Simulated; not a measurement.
# NaBeGe (element-swapped structure): how the settings move a relaxation

Program: an electronic-structure code. Level of theory: reference: DFT PBE, plane waves, PAW, scalar-relativistic, no spin polarisation. These are calculated values, not measurements.

## (1) Starting point

It takes space group P6_3/mmc (No. 194, hexagonal). The conventional cell has a = 3.837 Å, b = 3.837 Å, c = 8.629 Å, α = 90.00°, β = 90.00°, γ = 120.00°. Around Ge (site symmetry -6m2) lie 3 Be at 2.21 to 2.22 Å. Be (site symmetry -6m2) is surrounded by 3 Ge at 2.21 to 2.22 Å. Na (site symmetry -3m) has 6 Ge at 3.09 Å and 6 Be at 3.09 Å as nearest neighbours.

As a file:

```
CELL_PARAMETERS angstrom
3.83681 0.00000 0.00000
-1.91841 3.32278 0.00000
0.00000 0.00000 8.62913
ATOMIC_POSITIONS crystal
Ge 0.33330 0.66670 0.25000
Ge 0.66660 0.33330 0.75000
Be 0.33330 0.66670 0.75000
Be 0.66660 0.33330 0.25000
Na 0.00000 0.00000 0.00000
Na 0.00000 0.00000 0.50000
```

## (2) The reference run

Input file input.yaml:

```yaml
crystal:
  lattice:
    - [3.836813, 0.0, 0.0]
    - [-1.918407, 3.322779, 0.0]
    - [0.0, 0.0, 8.629127]
  atoms:
    - { symbol: Ge, position: [0.3333, 0.6667, 0.25] }
    - { symbol: Ge, position: [0.6666, 0.3333, 0.75] }
    - { symbol: Be, position: [0.3333, 0.6667, 0.75] }
    - { symbol: Be, position: [0.6666, 0.3333, 0.25] }
    - { symbol: Na, position: [0.0, 0.0, 0.0] }
    - { symbol: Na, position: [0.0, 0.0, 0.5] }
  symmetry: { tolerance: 0.0003 }
kpoints:
  mp_grid: { grid: [5, 5, 2], shift: [0, 0, 0] }
magnetization:
  spin_polarized: false
scf:
  occupations: { method: fermi_dirac }
hamiltonian:
  pseudopotentials: { kind: paw }
  xc: pbe
basis:
  ecutwfc: 420
output:
  forces: true
  stress: true
  eigenvalues: true
relax:
  max_steps: 40
  cell: {}
```

Started as:

```
$ dft run input.yaml --threads 1 --pin off --max-ram 2560MiB --backend cpu --events-out ev --progress --plain --runs-dir out
```

**Question.** How long does this run take on 1 thread of Arm Neoverse V1, shared host, and how much memory does it need?

About 12 s, with a peak of 0.37 GiB.
